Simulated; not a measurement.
# FeO2 under changes of volume

One of the cells (12.715 Å³/atom); the others are scaled copies at fixed shape and fractional positions:

```
Fe O
1.0
     1.49585    0.86363    4.92114
    -1.49585    0.86363    4.92114
     0.00000   -1.72726    4.92114
Fe O
1 2
Direct
  0.50000 0.50000 0.50000
  0.23208 0.23208 0.23208
  0.76792 0.76792 0.76792
```

The cell comes from a database or a generator and needn't be the stable form of this composition.

- Program: an electronic-structure code
- Functional: PBEsol
- Potentials or basis: built-in PAW
- Cutoff: 420 eV (not typed: the program's choice for these potentials)
- k mesh: 10 × 10 × 10
- Occupations: fermi-dirac, width 0.05 eV
- Spin: collinear spin, ferromagnetic start
- Starting moments: [3.0, 0.0, 0.0] μB

| volume (Å³/atom) | energy over the lowest point (meV/atom) | pressure (GPa) | largest force (eV/Å) |
| --- | --- | --- | --- |
| 11.952 | 0.00 | -18.5 | 1.067 |
| 12.206 | 31.35 | -20.8 | 1.276 |
| 12.461 | 66.16 | -22.9 | 1.465 |
| 12.715 | 104.03 | -24.6 | 1.637 |
| 12.969 | 144.44 | -26.1 | 1.792 |
| 13.224 | 187.12 | -27.4 | 1.932 |
| 13.478 | ? | ? | ? |

Task: What does the run at 13.478 Å³/atom give?

Result: Energy over the lowest point 231.67 meV/atom; pressure -28.5 GPa; largest force 2.058 eV/Å.

Worked out: A Birch-Murnaghan fit of order 3 (a polynomial in V^(-2/3)) to the other rows has no minimum within the range. It gives 231.54 meV/atom at 13.478 Å³/atom, against the run's 231.67, and -dE/dV = -28.5 GPa, against -28.5.

Energies are extrapolated to zero smearing.

Caveats: a cell with one magnetic atom can't hold antiferromagnetic order, which such compounds often take; the PAW data sets come from PBE, with cores solved anew for the run's functional, which leaves a small shift of forces and pressure; forces of over 1 eV/Å show positions far from the minimum, so gaps and moduli don't describe the material at rest.

Time and hardware: 7 timed runs behind this (PBEsol single point; inputs of 3 atoms) took 10 to 11 s of wall time each (median 11 s), on one thread of Intel Xeon at 2.3 GHz. Launch command: `dft run input.yaml --threads 1 --pin off --max-ram 3584MiB --backend cpu --events-out ev --progress --plain --runs-dir out`. The hosts were shared with other jobs. The program was a development build.
